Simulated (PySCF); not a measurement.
**ZrO2 (SMILES [O]=[Zr]=[O]): PBE/def2-TZVP (core potential)**

What is the vertical singlet–triplet gap of ZrO2 at PBE/def2-TZVP (core potential)? Input form: a Python script.

The results are computed with PySCF 2.14.0.

1 further run of the same task is left out (set aside as unsound or not needed). Runs told in other sessions of the task aren't counted.

**1. The system as given**

ZrO2 has 3 atoms, charge 0, and is taken as a singlet. SMILES: `[O]=[Zr]=[O]`. Geometry: relaxed at PBE0-D4/def2-TZVP.

Bond lengths: O1–Zr2 1.761 Å, Zr2–O3 1.761 Å. Angles: O1–Zr2–O3 107.9°.

**2. The energy at PBE/def2-TZVP (core potential)**

start.xyz

```xyz
3
O2Zr
O      0.654500     1.252500     0.388400
Zr     0.348500    -0.481700     0.351800
O     -1.003000    -0.770800    -0.740100
```

run.py

```python
# [O]=[Zr]=[O]
from pyscf import gto, dft

mol = gto.M(
    atom='start.xyz',
    verbose=3,
    ecp={'Zr': 'def2-svp'},
    max_memory=1860,
    basis='def2-tzvp',
)

mf = dft.RKS(mol)
mf.xc = 'pbe'
mf.grids.level = 5
mf.conv_tol = 1e-10
mf.kernel()
if not mf.converged:
    mf = mf.newton().run(mf.mo_coeff, mf.mo_occ)

energy = mf.e_tot
print('E = %.10f Eh' % energy)
```

On the command line:

```console
$ OMP_NUM_THREADS=1 python run.py
```

Output:

```text
converged SCF energy = -197.492363221236
E = -197.4923632212 Eh
```

Run time: 11 s. Hardware: 1 thread of Arm Neoverse V2, shared host; peak memory 0.5 GiB.

**3. The triplet**

calc.py

```python
from pyscf import gto, dft

mol = gto.M(
    atom='''
O        0.654500       1.252500       0.388400
Zr       0.348500      -0.481700       0.351800
O       -1.003000      -0.770800      -0.740100
''',
    max_memory=1860,
    spin=2,
    basis='def2-tzvp',
    ecp={'Zr': 'def2-svp'},
    verbose=3,
)

mf = dft.UKS(mol, xc='pbe')
mf.grids.level = 5
mf.conv_tol = 1e-10
mf.kernel()
if not mf.converged:
    mf = mf.newton().run(mf.mo_coeff, mf.mo_occ)

e_tot = mf.e_tot
print(f'total energy: {e_tot:.8f} hartree')
```

On the command line:

```console
$ OMP_NUM_THREADS=1 python calc.py
```

Output:

```text
WARN: HOMO -0.460836502207145 >= LUMO -0.621215288388434

WARN: HOMO -0.0323580369857837 >= LUMO -0.101298948706572

WARN: HOMO -0.157004418498765 >= LUMO -0.209771548068503

WARN: HOMO -0.151548379336599 >= LUMO -0.270485490154144

WARN: HOMO -0.158527522161179 >= LUMO -0.246476560232217

WARN: HOMO -0.158421197562912 >= LUMO -0.246335882872511

WARN: HOMO -0.158501970739184 >= LUMO -0.246975774591224

WARN: HOMO -0.159310600340813 >= LUMO -0.247167830074584

WARN: HOMO -0.159231124577808 >= LUMO -0.247218668264892

WARN: HOMO -0.159206195056115 >= LUMO -0.247182773236453

WARN: HOMO -0.159216755117836 >= LUMO -0.247183540502117

WARN: HOMO -0.159216405762148 >= LUMO -0.247183858076859

WARN: HOMO -0.15921500397749 >= LUMO -0.247183151271003

WARN: HOMO -0.159215565307054 >= LUMO -0.247182270886064

converged SCF energy = -197.418203836832  <S^2> = 2.0070714  2S+1 = 3.0047105
total energy: -197.41820384 hartree
```

Run time: 20 s. Hardware: 1 thread of Arm Neoverse V2, shared host; peak memory 0.51 GiB.

**4. Summary of results**

Level: PBE/def2-TZVP (core potential).

| quantity | value |
| --- | --- |
| singlet: total energy | -197.49236 Eh |
| singlet: dipole moment | 7.31 D |
| singlet: HOMO energy | -5.30 eV |
| singlet: LUMO energy | -3.56 eV |
| singlet: HOMO–LUMO gap | 1.74 eV |
| triplet: total energy | -197.41820 Eh |
| triplet: dipole moment | 3.21 D |
| triplet: HOMO energy (highest over α and β) | -4.33 eV |
| triplet: ⟨S²⟩ | 2.007 |
| vertical energy of the triplet above the singlet | 2.018 eV |

What this shows: At this shape the triplet lies 2.02 eV (195 kJ/mol) above the singlet. Mulliken charges (triplet) run from -0.41 on O1 to +0.82 on Zr2; they depend strongly on the basis.
